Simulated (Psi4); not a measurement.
# PBE0/cc-pV(T+d)Z (density fitting, sweep point 4) run of BHSClF (SMILES FB(S)Cl)

What is the vertical ionisation energy of BHSClF at PBE0/cc-pV(T+d)Z (density fitting, sweep point 4)? 

Program for the calculation: Psi4 1.11.

### Step 1. The structure to begin with

BHSClF: 5 atoms, total charge 0, spin state singlet. SMILES: `FB(S)Cl`. The coordinates come from a PBE0-D4/def2-TZVP relaxation. This is one conformer, not always the lowest.

Bond lengths: F1–B2 1.319 Å, B2–S3 1.794 Å, B2–Cl4 1.749 Å, S3–H5 1.344 Å. Angles: F1–B2–S3 121.9°, F1–B2–Cl4 118.8°, S3–B2–Cl4 119.3°, B2–S3–H5 95.1°.

### Step 2. A single-point energy at PBE0/cc-pV(T+d)Z (density fitting, sweep point 4)

File input.inp:

```
memory 1600 MB

molecule mol {
  F     -0.530000    -1.166500     0.714900
  B     -0.425100    -0.151000    -0.119600
  S      1.059600     0.851000    -0.211000
  Cl    -1.776300     0.224400    -1.165000
  H      1.721700     0.168500     0.739200
  symmetry c1
}

set globals {
  basis                cc-pV(T+d)Z
  reference            rks
  puream               true
  scf_type             df
  dft_radial_points    99
  dft_spherical_points 590
}

e, wfn = energy('pbe0', return_wfn=True)
print_variables()
```

Command:

```
$ psi4 -i input.inp -o input.out -n 1
```

input.out:

```text
[...]
  Running in c1 symmetry.
[...]
  Nuclear repulsion =  184.437112351664581
[...]
  Multiplicity = 1
[...]
  Nalpha       = 24
  Nbeta        = 24
[...]
    Number of basis functions: 152
[...]
   @DF-RKS iter   1:  -983.39769702077467   -1.89144e-01   3.22027e-03 ADIIS/DIIS
[...]
   @DF-RKS iter   8:  -983.48687548113537   -1.12131e-07   3.72273e-07 DIIS
[...]
    Orbital Energies [Eh]
    ---------------------
    Doubly Occupied:
       1A   -101.746450     2A    -89.074004     3A    -24.804672
       4A     -9.551253     5A     -8.034255     6A     -7.284029
       7A     -7.279633     8A     -7.278375     9A     -6.911028
      10A     -5.970904    11A     -5.967225    12A     -5.964822
      13A     -1.273903    14A     -0.878850    15A     -0.786481
      16A     -0.593184    17A     -0.516144    18A     -0.505140
      19A     -0.503914    20A     -0.424775    21A     -0.374232
      22A     -0.372185    23A     -0.351134    24A     -0.308040
[...]
  @DF-RKS Final Energy:  -983.48687548113537
   => Energetics <=
    Nuclear Repulsion Energy =            184.4371123516645810
    One-Electron Energy =               -1725.6995299913969575
    Two-Electron Energy =                 609.5086812993876038
    DFT Exchange-Correlation Energy =     -51.7331391407905841
    Empirical Dispersion Energy =           0.0000000000000000
    VV10 Nonlocal Energy =                  0.0000000000000000
    Total Energy =                       -983.4868754811353710
[...]
 Multipole Moments:
 ------------------------------------------------------------------------------------
     Multipole            Electronic (a.u.)      Nuclear  (a.u.)        Total (a.u.)
 ------------------------------------------------------------------------------------
 L = 1.  Multiply by 2.5417464519 to convert [e a0] to [Debye]
 Dipole X            :         -2.9773791            3.3949842            0.4176051
 Dipole Y            :         -1.4206135            1.4345763            0.0139628
 Dipole Z            :         -0.3335446            0.5429553            0.2094107
 Magnitude           :                                                    0.4673776
[...]
```

Run time: 9.3 s. Hardware: 1 thread of AMD EPYC 9R45 (Zen 5), shared host; peak memory 1.3 GiB.

### Step 3. The doublet cation, same level

File input.dat:

```
memory 1600 MB

molecule {
  1 2
  F     -0.530000    -1.166500     0.714900
  B     -0.425100    -0.151000    -0.119600
  S      1.059600     0.851000    -0.211000
  Cl    -1.776300     0.224400    -1.165000
  H      1.721700     0.168500     0.739200
  symmetry c1
}

set globals {
  basis cc-pV(T+d)Z
  reference uks
  puream true
  scf_type df
  dft_radial_points 99
  dft_spherical_points 590
  maxiter 150
}

energy('pbe0')
print_variables()
```

Command:

```
$ psi4 -i input.dat -o output.dat -n 1
```

output.dat:

```text
[...]
  Running in c1 symmetry.
[...]
  Nuclear repulsion =  184.437112351664581
[...]
  Multiplicity = 2
[...]
  Nalpha       = 24
  Nbeta        = 23
[...]
    Number of basis functions: 152
[...]
   @DF-UKS iter   1:  -983.03779736115087    1.70756e-01   2.65445e-03 ADIIS/DIIS
[...]
   @DF-UKS iter  11:  -983.09325365394693   -7.51847e-08   2.83810e-07 DIIS
[...]
   @S^2 Observed:                7.595846526E-01
[...]
    Orbital Energies [Eh]
    ---------------------
    Alpha Occupied:
       1A   -101.981877     2A    -89.408484     3A    -25.017143
       4A     -9.783737     5A     -8.364706     6A     -7.515847
       7A     -7.515787     8A     -7.509411     9A     -7.148336
      10A     -6.307422    11A     -6.297377    12A     -6.293624
      13A     -1.482235    14A     -1.115443    15A     -1.086412
      16A     -0.807510    17A     -0.767546    18A     -0.730992
      19A     -0.715087    20A     -0.678728    21A     -0.640269
      22A     -0.624599    23A     -0.589343    24A     -0.568489
    Alpha Virtual:
      25A     -0.263132    26A     -0.238656    27A     -0.179704
[...]
  @DF-UKS Final Energy:  -983.09325365394693
   => Energetics <=
    Nuclear Repulsion Energy =            184.4371123516645810
    One-Electron Energy =               -1713.4739243090079981
    Two-Electron Energy =                 597.4248797153700252
    DFT Exchange-Correlation Energy =     -51.4813214119735321
    Empirical Dispersion Energy =           0.0000000000000000
    VV10 Nonlocal Energy =                  0.0000000000000000
    Total Energy =                       -983.0932536539469311
[...]
 Multipole Moments:
 ------------------------------------------------------------------------------------
     Multipole            Electronic (a.u.)      Nuclear  (a.u.)        Total (a.u.)
 ------------------------------------------------------------------------------------
 L = 1.  Multiply by 2.5417464519 to convert [e a0] to [Debye]
 Dipole X            :         -1.7202277            3.3949842            1.6747565
 Dipole Y            :         -0.7157532            1.4345763            0.7188231
 Dipole Z            :         -0.2849312            0.5429553            0.2580241
 Magnitude           :                                                    1.8406771
[...]
```

Run time: 19 s. Hardware: 1 thread of AMD EPYC 9R45 (Zen 5), shared host; peak memory 1.3 GiB.

### Step 4. Results

At PBE0/cc-pV(T+d)Z (density fitting, sweep point 4):

| quantity | value |
| --- | --- |
| singlet BHSClF: total energy | -983.48688 Eh |
| singlet BHSClF: dipole moment | 1.19 D |
| singlet BHSClF: HOMO energy | -8.38 eV |
| singlet BHSClF: LUMO energy | -0.64 eV |
| singlet BHSClF: HOMO–LUMO gap | 7.75 eV |
| doublet cation: total energy | -983.09325 Eh |
| doublet cation: HOMO energy (highest over α and β) | -15.38 eV |
| doublet cation: LUMO energy (lowest over α and β) | -12.98 eV |
| doublet cation: ⟨S²⟩ | 0.760 |
| vertical ionisation energy (to the doublet cation) | 10.711 eV |

**Reading.** The vertical ionisation energy comes to 10.71 eV (1033 kJ/mol). −ε(HOMO) before ionisation, 8.38 eV, is 2.33 eV below this ionisation energy.
